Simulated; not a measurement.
# ZnCdTeO: the cost of one run

Method: DFT PBEsol, scalar-relativistic, plane waves, PAW.

## (1) Starting point

The structure is monoclinic, space group Cm (No. 8). The conventional cell has a = 7.571 Å, b = 4.360 Å, c = 7.242 Å, α = 90.00°, β = 90.10°, γ = 90.00°. Zn (site symmetry m) has 3 Se at 2.61 Å and 1 Te at 2.67 Å as nearest neighbours. Around Cd (site symmetry m) lie 1 Se at 2.66 Å and 3 Te at 2.80 to 2.81 Å. Around Te (site symmetry m) lie 1 Zn at 2.67 Å and 3 Cd at 2.80 to 2.81 Å. Se (site symmetry m) has 3 Zn at 2.61 Å and 1 Cd at 2.66 Å as nearest neighbours.

Cell or atoms stand a little off a more symmetric structure (P3m1 at a tolerance of 0.3 Å), so results at this geometry aren't those of that ideal crystal.

Coordinates:

```xyz
4
Lattice="3.7857 -2.1800 0.0000 3.7857 2.1800 0.0000 -0.0126 0.0000 7.2421" Properties=species:S:1:pos:R:3 pbc="T T T"
Zn    2.5240    0.0000    0.1074
Cd    5.0445    0.0000    3.4560
Te    2.5123    0.0000    4.6784
Se    5.0465    0.0000    0.7962
```

The structure comes from the Materials Project (structure only).

## (2) Substitution of an element, cell strained: Se → O, first probe

Against the listed cell: O takes all sites of Se, and lengths are scaled by 0.938 as a first guess of the size; strain xx, yy, zz, yz, xz, xy = -0.8, -0.8, -0.8, +0.0, +0.0, +0.0 %.

Input file input.yaml:

```yaml
crystal:
  lattice:
    - [3.5238583732, -2.0291949093, 0.0]
    - [3.5238583732, 2.0291949093, 0.0]
    - [-0.0116924814, 0.0, 6.7411297362]
  atoms:
    - { symbol: Zn, position: [0.333381, 0.333381, 0.014829] }
    - { symbol: Cd, position: [0.667042, 0.667042, 0.477216] }
    - { symbol: Te, position: [0.3328805, 0.3328805, 0.64601] }
    - { symbol: O, position: [0.6666965, 0.6666965, 0.109946] }
basis:
  ecutwfc: 420
kpoints:
  mp_grid: { grid: [6, 6, 4] }
hamiltonian:
  xc: pbesol
scf:
  occupations: { method: gaussian, width: 0.1 }
output:
  forces: true
  stress: true
  eigenvalues: true
```

Started as:

```sh
$ dft run input.yaml --threads 1 --pin off --max-ram 1331MiB --backend cpu --events-out ev --progress --plain --runs-dir out
```

Q: Estimate wall time and peak memory on 1 thread of an x86-64 CPU, shared host.

About 9 s, with a peak of 0.56 GiB.
